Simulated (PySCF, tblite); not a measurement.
# C₆H₁₅GeN: geometry, infrared bands and NMR shifts

Wanted: the infrared bands and NMR shifts of C₆H₁₅GeN (`C=[CH][Ge@@H]([CH3])[C@@H](C)CN`), by calculation.

Computed with tblite 0.8.0 and PySCF 2.14.0, with density-fitted response routines of our own, on a single molecule in the gas phase. Atoms are numbered from 0 throughout.

### Step 1. The molecule as given

23 atoms, charge 0, multiplicity 1; geometry from: force field or distance geometry start.

Bonds of the start (Å): C0–C1 1.33, C1–Ge2 1.89, Ge2–C3 1.97, Ge2–C4 1.92, C4–C5 1.53, C4–C6 1.50, C6–N7 1.47, C0–H8 1.09, C0–H9 1.08, C1–H10 1.11, Ge2–H11 1.57, C3–H12 1.10, C3–H13 1.11, C3–H14 1.09, C4–H15 1.13, C5–H16 1.11, C5–H17 1.10, C5–H18 1.11, C6–H19 1.09, C6–H20 1.13, N7–H21 1.05, N7–H22 1.05.

### Step 2. Relaxing the molecule with GFN2-xTB

What the job is given:

```
{"job": {"kind": "relax", "xc": "GFN2-xTB", "basis": "xTB"}, "charge": 0, "multiplicity": 1}
C      2.441300    -1.601700    -0.502000
C      1.776000    -1.133800     0.553400
Ge     0.726200     0.437500     0.574900
C      1.587300     1.933700    -0.372800
C     -1.050200     0.245500    -0.139600
C     -1.112700     0.106300    -1.660200
C     -1.909700    -0.776100     0.541700
N     -2.114800    -0.485400     1.965200
H      2.416400    -1.105200    -1.471400
H      3.018800    -2.512500    -0.425600
H      1.866400    -1.716600     1.490500
H      0.548000     0.947700     2.049300
H      2.678800     1.916500    -0.212300
H      1.137700     2.868500     0.031200
H      1.275000     1.893300    -1.420000
H     -1.568500     1.232800     0.065700
H     -1.154800     1.133100    -2.084600
H     -0.250700    -0.449700    -2.054800
H     -2.089600    -0.359800    -1.902300
H     -1.633300    -1.818800     0.362600
H     -2.938000    -0.649800     0.092400
H     -1.223500    -0.592800     2.504100
H     -2.430900     0.514100     2.024800
```

The run is started by

```bash
$ OMP_NUM_THREADS=1 python probes_run.py task.json out
```

One launch serves the whole session: the jobs run in the order shown.

The program printed:

```text
step      E/eV     max force
  0    -687.03646    1.910
  1    -687.25853    0.781
  2    -687.32824    0.610
  3    -687.36773    0.525
  4    -687.41365    0.549
  5    -687.44799    0.388
  6    -687.46406    0.301
  7    -687.47959    0.319
  8    -687.49163    0.276
  9    -687.50084    0.244
 10    -687.50716    0.168
 11    -687.51219    0.196
 12    -687.51644    0.186
 13    -687.52046    0.181
 14    -687.52439    0.121
 15    -687.52869    0.207
 16    -687.53385    0.246
 17    -687.53953    0.280
 18    -687.54464    0.252
 19    -687.54887    0.140
 20    -687.55284    0.213
 21    -687.55726    0.196
 22    -687.56195    0.215
 23    -687.56620    0.172
 24    -687.56974    0.149
 25    -687.57298    0.158
 26    -687.57669    0.176
 27    -687.58117    0.212
 28    -687.58558    0.156
 29    -687.58910    0.133
 30    -687.59197    0.126
 31    -687.59469    0.150
 32    -687.59746    0.144
 33    -687.60014    0.140
 34    -687.60239    0.102
 35    -687.60432    0.112
 36    -687.60628    0.128
 37    -687.60862    0.130
 38    -687.61153    0.087
 39    -687.61256    0.073
 40    -687.61365    0.068
 41    -687.61441    0.073
 42    -687.61521    0.071
 43    -687.61593    0.059
 44    -687.61668    0.074
 45    -687.61737    0.081
 46    -687.61796    0.059
 47    -687.61843    0.049
 48    -687.61882    0.048
 49    -687.61922    0.066
 50    -687.61962    0.063
 51    -687.61998    0.038
 52    -687.62027    0.034
 53    -687.62055    0.047
 54    -687.62081    0.053
 55    -687.62103    0.036
 56    -687.62119    0.026
 57    -687.62132    0.027
 58    -687.62147    0.039
 59    -687.62165    0.036
 60    -687.62184    0.029
 61    -687.62200    0.026
 62    -687.62213    0.036
 63    -687.62227    0.040
 64    -687.62243    0.035
 65    -687.62262    0.044
 66    -687.62278    0.035
 67    -687.62293    0.028
 68    -687.62310    0.030
 69    -687.62333    0.051
 70    -687.62363    0.061
 71    -687.62396    0.047
 72    -687.62429    0.037
 73    -687.62463    0.043
 74    -687.62497    0.046
 75    -687.62527    0.040
 76    -687.62552    0.034
 77    -687.62578    0.044
 78    -687.62609    0.052
 79    -687.62644    0.058
 80    -687.62673    0.043
 81    -687.62686    0.032
 82    -687.62707    0.032
 83    -687.62724    0.027
 84    -687.62745    0.029
 85    -687.62764    0.031
 86    -687.62782    0.026
 87    -687.62798    0.026
 88    -687.62815    0.028
 89    -687.62832    0.026
 90    -687.62847    0.026
 91    -687.62858    0.021
 92    -687.62867    0.027
 93    -687.62874    0.023
 94    -687.62880    0.022
 95    -687.62887    0.017
 96    -687.62893    0.020
 97    -687.62901    0.019
 98    -687.62907    0.019
 99    -687.62913    0.018
100    -687.62917    0.016
101    -687.62922    0.018
102    -687.62928    0.018
103    -687.62935    0.018
104    -687.62941    0.021
105    -687.62947    0.020
106    -687.62953    0.020
107    -687.62961    0.022
108    -687.62968    0.018
109    -687.62972    0.021
110    -687.62975    0.014
111    -687.62979    0.017
112    -687.62986    0.018
113    -687.62993    0.017
114    -687.62999    0.013
115    -687.63005    0.016
116    -687.63014    0.021
117    -687.63024    0.022
118    -687.63033    0.016
119    -687.63039    0.014
120    -687.63044    0.014
121    -687.63050    0.018
122    -687.63058    0.020
123    -687.63065    0.018
124    -687.63070    0.021
125    -687.63075    0.021
126    -687.63083    0.019
127    -687.63092    0.020
128    -687.63102    0.021
129    -687.63110    0.019
130    -687.63118    0.021
131    -687.63126    0.018
132    -687.63135    0.022
133    -687.63144    0.025
134    -687.63153    0.024
135    -687.63162    0.019
136    -687.63170    0.018
137    -687.63177    0.020
138    -687.63186    0.024
139    -687.63194    0.024
140    -687.63201    0.015
141    -687.63206    0.022
142    -687.63210    0.024
143    -687.63216    0.020
144    -687.63223    0.025
145    -687.63229    0.018
146    -687.63234    0.015
147    -687.63237    0.014
148    -687.63243    0.018
149    -687.63251    0.027
150    -687.63261    0.026
151    -687.63272    0.028
152    -687.63283    0.026
153    -687.63294    0.023
154    -687.63305    0.025
155    -687.63315    0.023
156    -687.63323    0.020
157    -687.63331    0.022
158    -687.63338    0.023
159    -687.63344    0.017
160    -687.63349    0.016
161    -687.63353    0.015
162    -687.63357    0.016
163    -687.63359    0.012
164    -687.63361    0.010
```

Relaxation path: (not every step is listed)

| step | energy from step 0 (eV) | largest force (eV/Å) |
| --- | --- | --- |
| 0 | 0.0000 | 1.9101 |
| 1 | -0.2221 | 0.7809 |
| 2 | -0.2918 | 0.6097 |
| 3 | -0.3313 | 0.5245 |
| 4 | -0.3772 | 0.5486 |
| 5 | -0.4115 | 0.3885 |
| 6 | -0.4276 | 0.3005 |
| 7 | -0.4431 | 0.3189 |
| 8 | -0.4552 | 0.2764 |
| 23 | -0.5297 | 0.1721 |
| 38 | -0.5751 | 0.0870 |
| 53 | -0.5841 | 0.0474 |
| 68 | -0.5866 | 0.0304 |
| 83 | -0.5908 | 0.0275 |
| 98 | -0.5926 | 0.0193 |
| 113 | -0.5935 | 0.0165 |
| 128 | -0.5946 | 0.0215 |
| 143 | -0.5957 | 0.0201 |
| 158 | -0.5969 | 0.0229 |
| 159 | -0.5970 | 0.0173 |
| 160 | -0.5970 | 0.0162 |
| 161 | -0.5971 | 0.0151 |
| 162 | -0.5971 | 0.0158 |
| 163 | -0.5971 | 0.0118 |
| 164 | -0.5971 | 0.0097 |

Close pairs (by a distance rule), those that changed most:

| bond | before (Å) | after (Å) | change (Å) |
| --- | --- | --- | --- |
| Ge2–C4 | 1.924 | 2.018 | +0.094 |
| C1–Ge2 | 1.890 | 1.964 | +0.074 |
| Ge2–H11 | 1.570 | 1.527 | -0.044 |
| C4–H15 | 1.134 | 1.096 | -0.038 |
| C4–C6 | 1.499 | 1.534 | +0.035 |
| N7–H22 | 1.050 | 1.015 | -0.035 |
| C6–H20 | 1.129 | 1.096 | -0.033 |
| N7–H21 | 1.047 | 1.016 | -0.031 |

The next job starts from the end point, and lists it.

### Step 3. Infrared spectrum with GFN2-xTB

What the job is given:

```
{"job": {"kind": "ir", "xc": "GFN2-xTB", "basis": "xTB"}, "charge": 0, "multiplicity": 1}
C      2.504901    -1.511206    -0.304477
C      1.586200    -1.139926     0.571022
Ge     0.674808     0.599108     0.545825
C      1.663067     1.906766    -0.559392
C     -1.225884     0.396667    -0.102769
C     -1.251020     0.264495    -1.619407
C     -1.932912    -0.799850     0.546572
N     -1.981541    -0.786150     1.994819
H      2.831013    -0.851561    -1.093210
H      2.979688    -2.481137    -0.275700
H      1.293510    -1.838706     1.345284
H      0.662274     1.121335     1.980278
H      2.661391     2.056570    -0.159375
H      1.154931     2.866680    -0.572871
H      1.755314     1.557691    -1.583759
H     -1.769459     1.306462     0.177272
H     -0.816331     1.144039    -2.091125
H     -0.684335    -0.611635    -1.932771
H     -2.273016     0.153350    -1.981051
H     -1.433977    -1.724147     0.239373
H     -2.967825    -0.843918     0.187927
H     -1.041425    -0.840359     2.376979
H     -2.394125     0.082414     2.320636
```

The program printed:

```text
mode    cm-1     km/mol
  1      34.9      0.05
  2      36.5      0.22
  3      96.3      0.27
  4     108.6      2.34
  5     125.2      0.50
  6     129.6      0.86
  7     153.4      0.55
  8     183.8      1.06
  9     226.3      0.85
 10     259.6      8.12
 11     296.4      5.73
 12     303.6     28.51
 13     358.5     14.28
 14     450.7      5.40
 15     477.8     23.64
 16     509.0      6.09
 17     548.3     16.04
 18     584.9     41.40
 19     637.8    116.21
 20     672.0    166.51
 21     777.1    113.63
 22     816.1    124.04
 23     887.3      4.80
 24     901.6     40.25
 25     914.8     18.48
 26     966.3    170.90
 27     995.1      5.53
 28    1002.5     30.30
 29    1025.2     14.64
 30    1064.5     14.78
 31    1088.0      2.51
 32    1122.6     11.48
 33    1135.2     15.90
 34    1249.6      9.09
 35    1255.4      2.85
 36    1288.2      6.92
 37    1317.6      3.74
 38    1322.5      2.65
 39    1333.9     18.72
 40    1407.4      0.22
 41    1413.4      2.01
 42    1466.1      0.11
 43    1467.3      0.46
 44    1486.3      0.17
 45    1498.9      1.74
 46    1506.4      2.88
 47    1564.1     19.20
 48    1658.9      2.25
 49    1833.6    533.80
 50    2897.8     52.75
 51    2922.8     77.06
 52    2946.7     46.77
 53    2998.3     64.04
 54    3006.4     44.64
 55    3015.3      6.65
 56    3017.5     42.90
 57    3023.0     38.46
 58    3023.9     30.11
 59    3028.1     25.68
 60    3062.8     50.14
 61    3090.3     44.01
 62    3357.5     10.74
 63    3395.5     12.92
```

Which atoms move in the most intense modes:

| cm⁻¹ | km/mol | atoms |
| --- | --- | --- |
| 638 | 116.2 | H11 64 %, H14 15 % |
| 672 | 166.5 | H11 79 % |
| 777 | 113.6 | H13 39 %, H12 33 %, C3 17 % |
| 816 | 124.0 | H14 34 %, H11 25 %, C3 15 %, H12 15 % |
| 966 | 170.9 | H22 27 %, N7 15 %, H21 13 %, H16 11 % |
| 1834 | 533.8 | H11 99 % |
| 2923 | 77.1 | H20 86 % |
| 2998 | 64.0 | H18 66 %, H17 23 % |

### Step 4. NMR shieldings: PBE0/pcSseg-1

Same as in step 3 but for these lines:

```diff
@@ -1,2 +1,2 @@
-{"job": {"kind": "ir", "xc": "GFN2-xTB", "basis": "xTB"}, "charge": 0, "multiplicity": 1}
+{"job": {"kind": "nmr", "xc": "PBE0", "basis": "pcSseg-1"}, "charge": 0, "multiplicity": 1}
 C      2.504901    -1.511206    -0.304477
```

With the program's defaults for keys left out, this is: GIAO PBE0/pcSseg-1 NMR shielding, non-relativistic, gas phase.

The program printed:

```text
coarse grid: 80696 points
cycle   1  E = -2368.4049968431  dE = -1.317e-01  |g| = 9.957e-01  |ddm| = 4.203e+00
cycle   2  E = -2368.3629324070  dE =  4.206e-02  |g| = 1.060e+00  |ddm| = 1.266e+00
cycle   3  E = -2368.5190804320  dE = -1.561e-01  |g| = 8.322e-02  |ddm| = 7.719e-01
cycle   4  E = -2368.5202750942  dE = -1.195e-03  |g| = 1.990e-02  |ddm| = 9.079e-02
cycle   5  E = -2368.5203657354  dE = -9.064e-05  |g| = 7.900e-03  |ddm| = 2.651e-02
cycle   6  E = -2368.5203806494  dE = -1.491e-05  |g| = 2.195e-03  |ddm| = 7.597e-03
cycle   7  E = -2368.5203817158  dE = -1.066e-06  |g| = 7.632e-04  |ddm| = 1.948e-03
final grid: 171864 points
cycle   8  E = -2368.5203419239  dE = -2.012e-09  |g| = 1.238e-03  |ddm| = 4.657e-03
cycle   9  E = -2368.5203411541  dE =  7.698e-07  |g| = 2.119e-03  |ddm| = 2.730e-03
cycle  10  E = -2368.5203423288  dE = -1.175e-06  |g| = 1.411e-04  |ddm| = 1.673e-03
cycle  11  E = -2368.5203423337  dE = -4.939e-09  |g| = 1.793e-05  |ddm| = 1.325e-04
cycle  12  E = -2368.5203423338  dE = -7.003e-11  |g| = 6.599e-06  |ddm| = 2.398e-05
converged SCF energy = -2368.5203423338

GIAO shielding tensors (ppm)
atom      isotropic    diamagn.    paramagn.     s11        s22        s33       span
  0 C       45.732     254.907    -209.175    -80.497     52.581    165.110    245.608
  1 C       44.657     261.378    -216.721    -71.776     29.630    176.117    247.893
  2 Ge    1422.169    2758.138   -1335.968   1327.374   1447.572   1491.561    164.187
  3 C      196.359     251.719     -55.359    189.262    197.502    202.314     13.052
  4 C      146.924     252.535    -105.611    131.854    144.900    164.019     32.165
  5 C      171.415     249.276     -77.861    159.829    167.513    186.902     27.073
  6 C      133.512     246.460    -112.948    105.000    136.179    159.358     54.358
  7 N      218.158     319.813    -101.655    195.954    225.897    232.623     36.669
  8 H       25.724      33.069      -7.344     21.723     23.873     31.577      9.854
  9 H       25.154      28.868      -3.714     21.799     24.138     29.526      7.727
 10 H       25.064      33.016      -7.953     22.598     23.482     29.111      6.514
 11 H       26.975      32.010      -5.035     20.347     22.781     37.795     17.448
 12 H       31.457      29.802       1.656     25.960     27.809     40.604     14.644
 13 H       31.594      30.986       0.609     26.102     28.612     40.068     13.966
 14 H       31.203      32.427      -1.224     26.280     28.948     38.380     12.099
 15 H       30.457      35.393      -4.936     27.949     28.568     34.855      6.906
 16 H       30.609      32.457      -1.848     24.720     30.448     36.660     11.940
 17 H       30.851      32.922      -2.071     26.391     30.266     35.895      9.503
 18 H       30.637      30.837      -0.200     25.623     27.838     38.450     12.827
 19 H       29.088      32.162      -3.074     25.876     28.813     32.573      6.697
 20 H       28.768      30.616      -1.847     22.939     28.915     34.452     11.513
 21 H       30.848      34.520      -3.671     24.055     31.085     37.404     13.350
 22 H       31.114      32.912      -1.798     25.795     28.146     39.402     13.608
```

Run time: 66 s. Hardware: 1 thread of Intel Xeon Platinum 8375C at 2.90GHz, shared host; peak memory 1.1 GiB.

Shifts follow as δ = σ(reference) − σ, with reference shieldings (ppm) from runs at the same level and on the same kind of geometry: 1H TMS 31.72, 13C TMS 186.9, 15N NH3 267.7, 73Ge GeMe4 1331. The references are single molecules in the gas phase, so shifts against H2O, NH3, PH3, H3PO4 or CFCl3 are not on the usual liquid scales and can be off by tens of ppm. Atoms listed in one row are averaged.

| atoms | environment | σ (ppm) | δ (ppm) |
| --- | --- | --- | --- |
| C1 | alkene CH | 44.7 | 142.3 |
| C0 | terminal =CH2 carbon | 45.7 | 141.2 |
| C6 | sp3 CH2 bonded to N | 133.5 | 53.4 |
| C4 | sp3 CH bonded to Ge | 146.9 | 40.0 |
| C5 | methyl carbon | 171.4 | 15.5 |
| C3 | methyl carbon bonded to Ge | 196.4 | -9.4 |
| H10 | hydrogen on an alkene CH | 25.06 | 6.65 |
| H9 | hydrogen on a terminal =CH2 carbon | 25.15 | 6.56 |
| H8 | hydrogen on a terminal =CH2 carbon | 25.72 | 5.99 |
| H11 | hydrogen on a germanium bonded to 3 C | 26.97 | 4.74 |
| H20 | hydrogen on an sp3 CH2 bonded to N | 28.77 | 2.95 |
| H19 | hydrogen on an sp3 CH2 bonded to N | 29.09 | 2.63 |
| H15 | hydrogen on an sp3 CH bonded to Ge | 30.46 | 1.26 |
| H16, H17, H18 | hydrogen on a methyl carbon | 30.70 | 1.02 |
| H21, H22 | hydrogen on an amine nitrogen | 30.98 | 0.74 |
| H12, H13, H14 | hydrogen on a methyl carbon bonded to Ge | 31.42 | 0.30 |
| Ge2 | germanium bonded to 3 C, H | 1422 | -91 |
| N7 | amine nitrogen | 218.2 | 49.6 |

The run also stored atomic charges by several schemes (e):

| atoms | Mulliken | IAO | Hirshfeld | ESP fit |
| --- | --- | --- | --- | --- |
| C0 | -0.13 | -0.29 | -0.09 | -0.36 |
| C1 | -0.50 | -0.38 | -0.13 | -0.30 |
| Ge2 | 0.61 | 0.74 | 0.36 | 0.53 |
| C3 | -0.54 | -0.67 | -0.20 | -0.67 |
| C4 | -0.59 | -0.34 | -0.10 | 0.10 |
| C5 | -0.22 | -0.41 | -0.12 | -0.53 |
| C6 | 0.02 | -0.14 | -0.03 | 0.20 |
| N7 | -0.45 | -0.57 | -0.24 | -0.93 |

Mayer bond orders: C0–C1 1.97, C1–Ge2 0.87, Ge2–C3 1.03, Ge2–C4 0.87, C4–C5 1.01, C4–C6 0.98, C6–N7 1.03.

### Step 5. Results

| quantity | value |
| --- | --- |
| strongest single infrared mode (GFN2-xTB) | 1834 cm⁻¹, 534 km/mol |
| zero-point energy (GFN2-xTB) | 121.1 kcal/mol |
| 13C shifts against TMS (PBE0/pcSseg-1) | 142.3, 141.2, 53.4, 40.0, 15.5, -9.4 ppm |
| 1H shifts against TMS (PBE0/pcSseg-1, means over atoms taken as alike) | 6.65, 6.56, 5.99, 4.74, 2.95, 2.63, 1.26, 1.02, 0.74, 0.30 ppm |
| 73Ge shifts against GeMe4 (PBE0/pcSseg-1) | -91 ppm |
| 15N shifts against NH3 (PBE0/pcSseg-1) | 49.6 ppm |

In words: Relaxing lowered the energy by 0.597 eV in 164 steps; the close pair that moved most is Ge2–C4, from 1.924 to 2.018 Å. All 63 modes are real, so the xTB geometry is a minimum. The strongest single mode, at 1834 cm⁻¹, moves mainly H11. Unscaled tight-binding wavenumbers are off by several per cent, some by more. Its intensities can rank the bands wrongly. C1 (alkene CH) lies farthest downfield among carbon, at 142.3 ppm; an sp2 carbon of a C=C bond. The most deshielded hydrogen is H10 (hydrogen on an alkene CH), at 6.65 ppm: attached to an sp2 carbon and in the plane of the double bond. Spin-orbit coupling is left out, which matters for shieldings and couplings at and beside the heavy atoms.
